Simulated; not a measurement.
**Pt on several prototypes: ranking of structure types by relaxed energy**

A script is to give a ranking of structure types by relaxed energy; the system is Pt on several prototypes.

All numbers are computed with an electronic-structure code through its Python package. Level of theory: DFT PBE, plane waves, PAW.

### 1 Starting point

Pt Fd-3m: It takes space group Fd-3m (No. 227, cubic). The conventional cell has a = 5.390 Å, b = 5.390 Å, c = 5.390 Å, α = 90.00°, β = 90.00°, γ = 90.00°. Pt (site symmetry -43m) has 4 Pt at 2.33 Å as nearest neighbours.

Pt P6_3/mmc: Symmetry: P6_3/mmc, No. 194, hexagonal system. The conventional cell has a = 2.770 Å, b = 2.770 Å, c = 4.523 Å, α = 90.00°, β = 90.00°, γ = 120.00°. Around Pt (site symmetry -6m2) lie 12 Pt at 2.77 Å.

Pt Im-3m: It takes space group Im-3m (No. 229, cubic). The conventional cell has a = 3.110 Å, b = 3.110 Å, c = 3.110 Å, α = 90.00°, β = 90.00°, γ = 90.00°. Pt (site symmetry m-3m) is surrounded by 8 Pt at 2.69 Å.

Pt Pm-3m: It takes space group Pm-3m (No. 221, cubic). The conventional cell has a = 2.550 Å, b = 2.550 Å, c = 2.550 Å, α = 90.00°, β = 90.00°, γ = 90.00°. Around Pt (site symmetry m-3m) lie 6 Pt at 2.55 Å.

Pt Fm-3m: The structure is cubic, space group Fm-3m (No. 225). The conventional cell has a = 3.920 Å, b = 3.920 Å, c = 3.920 Å, α = 90.00°, β = 90.00°, γ = 90.00°. Around Pt (site symmetry m-3m) lie 12 Pt at 2.77 Å.

The script holds or builds the structure itself.

### 2 Script

Contents of pt_prototypes.py:

```python
'''Structural preference of Pt among simple prototypes.'''

import warnings

import dft
import numpy as np
import spglib


def diamond(A, a):
    return (
        dft.Lattice.fcc(a)
        .space_group(227, origin_choice=1)
        .atom(A, (0, 0, 0))
        .primitive()
    )


def hcp(a_site, a):
    return (
        dft.Lattice.from_parameters(a, a, 1.633 * a, alpha=90, beta=90, gamma=120)
        .space_group(194)
        .atom(a_site, (1 / 3, 2 / 3, 0.25))
    )


def bcc(first, a):
    return dft.Crystal.bcc(first, a=a)


def sc(first, a):
    return (
        dft.Lattice.cubic(a)
        .space_group(221)
        .atom(first, (0, 0, 0))
    )


def fcc(first, a):
    return (
        dft.Lattice.fcc(a)
        .space_group(225)
        .atom(first, (0, 0, 0))
        .primitive()
    )


def ground_state(name, crystal):
    calc = (
        crystal.calculation()
        .functional('pbe')
        .scf(tolerance=1e-07)
        .basis(520)
        .kpoints(spacing=0.3)
        .occupations('gaussian', width=0.05)
        .stress()
        .band_table()
    )
    calc = calc.relax(force_tolerance=0.01, max_steps=60, cell=True)
    return calc.run(threads=1, pin='off')


def pressure_gpa(outcome):
    return float(np.trace(outcome.report['stress_gpa']) / 3)


def space_group(outcome):
    sites = outcome.report['lattice']['sites']
    kinds = sorted({site['symbol'] for site in sites})
    cell = (outcome.lattice.cell_ang, [site['position_frac'] for site in sites], [kinds.index(site['symbol']) for site in sites])
    return spglib.get_spacegroup(cell, symprec=0.01)


def volume_per_atom(outcome):
    return abs(np.linalg.det(outcome.lattice.cell_ang)) / len(outcome.lattice.sites)

# a is a first guess in angstrom
warnings.simplefilter('ignore', dft.DeckWarning)

phases = {}
phases['diamond'] = diamond('Pt', 5.39)
phases['hcp'] = hcp('Pt', 2.77)
phases['bcc'] = bcc('Pt', 3.11)
phases['sc'] = sc('Pt', 2.55)
phases['fcc'] = fcc('Pt', 3.92)

done = {}
for name, crystal in phases.items():
    try:
        done[name] = ground_state(name, crystal)
    except dft.NonConvergedError as error:
        print(name, 'did not converge:', str(error)[:120])

energy = {name: o.report['energy_sigma0_ev'] / len(o.lattice.sites) for name, o in done.items()}
lowest = min(energy.values())
rows = [(name, len(o.lattice.sites), 1000 * (energy[name] - lowest), pressure_gpa(o), space_group(o), volume_per_atom(o)) for name, o in done.items()]
rows.sort(key=lambda row: row[2])
print('     phase       atoms  dE (meV/atom)     P (GPa)  space group  V (A^3/atom)')
for row in rows:
    print(f'{str(row[0]):>10}  {row[1]:10d}  {row[2]:13.1f}  {row[3]:10.2f}  {str(row[4]):>11}  {row[5]:12.3f}')
print('order:', ' < '.join(row[0] for row in rows))
```

### 3 The calls as engine input

The package turns the script's settings into the engine's input (first run):

```yaml
crystal:
  lattice:
    bravais: fcc
    a: 5.39
  space_group: 227
  setting:
    origin_choice: 1
  atoms:
    - { symbol: Pt, position: [0.0, 0.0, 0.0] }
  reduce_to_primitive: true
basis:
  ecutwfc: 520.0
kpoints:
  mp_grid:
    kspacing: 0.3
hamiltonian:
  xc: pbe
scf:
  convergence:
    dr2_threshold: 1.0e-07
  occupations:
    method: gaussian
    width: 0.05
relax:
  f_tol: 0.01
  max_steps: 60
  cell: {}
output:
  stress: true
  eigenvalues: true
```

### 4 The run

Started as:

```sh
> python pt_prototypes.py
```

Output:

```text
     phase       atoms  dE (meV/atom)     P (GPa)  space group  V (A^3/atom)
       fcc           1            0.0        0.01  Fm-3m (225)        15.641
       hcp           2           22.7        0.01  P6_3/mmc (194)        15.735
       bcc           1           76.7       -0.00  Im-3m (229)        15.830
        sc           1          449.6        0.01  Pm-3m (221)        18.100
   diamond           2         1054.1        0.03  Fd-3m (227)        24.024
order: fcc < hcp < bcc < sc < diamond
```

It took 28 s on 1 thread of Arm Neoverse V2, shared host; peak memory 0.4 GiB.

### 5 What each run gave

From the records of these 5 runs:

```csv
run,system,space group at the end,energy from run 5 (meV/atom),final volume (Å³/atom),pressure (GPa),SCF cycles in all,CPU time (s)
1,Pt (2 atoms),Fd-3m,1054.10,24.02,0.03,30,6.3
2,Pt (2 atoms),P6_3/mmc,22.67,15.73,0.01,43,9.5
3,Pt (1 atom),Im-3m,76.67,15.83,0.00,24,3.7
4,Pt (1 atom),Pm-3m,449.62,18.10,0.01,26,3.2
5,Pt (1 atom),Fm-3m,0.00,15.64,0.01,25,4.2
```

Energies are extrapolated to zero smearing width, as in the script. 

### 6 How the relaxation of run 3 went

Step by step:

| step | energy from step 1 (eV/cell) | largest force component (eV/Å) | pressure (GPa) | volume (Å³) |
| --- | --- | --- | --- | --- |
| 1 | 0.0000 | 0.0000 | 13.71 | 15.04 |
| 2 | 0.0304 | 0.0000 | -14.79 | 17.07 |
| 3 | -0.0314 | 0.0000 | -1.86 | 15.95 |
| 4 | -0.0321 | 0.0000 | -0.01 | 15.83 |
| 5 | -0.0322 | 0.0000 | 0.00 | 15.83 |

Step 1 is the start. Step 2 was tried and not accepted.

Lengths and angles in the start's conventional setting:

|  | before | after | change |
| --- | --- | --- | --- |
| a (Å) | 3.110 | 3.164 | +1.7 % |
| b (Å) | 3.110 | 3.164 | +1.7 % |
| c (Å) | 3.110 | 3.164 | +1.7 % |
| volume (Å³/atom) | 15.04 | 15.83 | +5.3 % |
| shortest distance (Å) | 2.693 | 2.740 | +1.7 % |
| space group (0.01 Å) | Im-3m | Im-3m | same |

Forces and stress were held to the start's 48 operations: a distortion of lower symmetry was not tested.

### 7 The relaxation of run 4, step by step

Step by step:

```csv
step,E - E(step 1) (eV/cell),largest force component (eV/Å),pressure (GPa),volume (Å³)
1,0.0000,0.0000,20.84,16.58
2,-0.0595,0.0000,-9.03,19.13
3,-0.0893,0.0000,-1.82,18.28
4,-0.0903,0.0000,0.24,18.08
5,-0.0903,0.0000,-0.01,18.10
6,-0.0906,0.0000,0.01,18.10
```

Step 1 is the start.

|  | before | after | change |
| --- | --- | --- | --- |
| a (Å) | 2.550 | 2.626 | +3.0 % |
| b (Å) | 2.550 | 2.626 | +3.0 % |
| c (Å) | 2.550 | 2.626 | +3.0 % |
| volume (Å³/atom) | 16.58 | 18.10 | +9.2 % |
| shortest distance (Å) | 2.550 | 2.626 | +3.0 % |
| space group (0.01 Å) | Pm-3m | Pm-3m | same |

The run keeps the 48 symmetry operations of the start, so it could not have lowered the symmetry.

### 8 Outcome

| quantity | value |
| --- | --- |
| runs compared | 5 |
| lowest | run 5 (Fm-3m) |
| next above it by | 22.7 meV/atom |

**Reading.** By space group at the end of each run: Fm-3m (+0 meV an atom, 15.6 Å³), P6_3/mmc (+23 meV an atom, 15.7 Å³), Im-3m (+77 meV an atom, 15.8 Å³), Pm-3m (+450 meV an atom, 18.1 Å³) and Fd-3m (+1054 meV an atom, 24.0 Å³). In run 3, the volume grew by 5.3 % over 2 moves, and the space group stayed Im-3m. In run 4, the volume grew by 9.2 % over 4 moves, and the space group stayed Pm-3m. Notes:
- Spin is left out of this run.
- The program warned that this SCF threshold is loose for forces or stresses.
- Spin-orbit coupling, which matters for elements this heavy, is left out.
- The cells are built on prototypes by substitution, so some may be hypothetical structures. The ranking holds among these prototypes alone, with the symmetry of each kept. Differences under about 10 meV an atom lie within the error of mesh and functional.
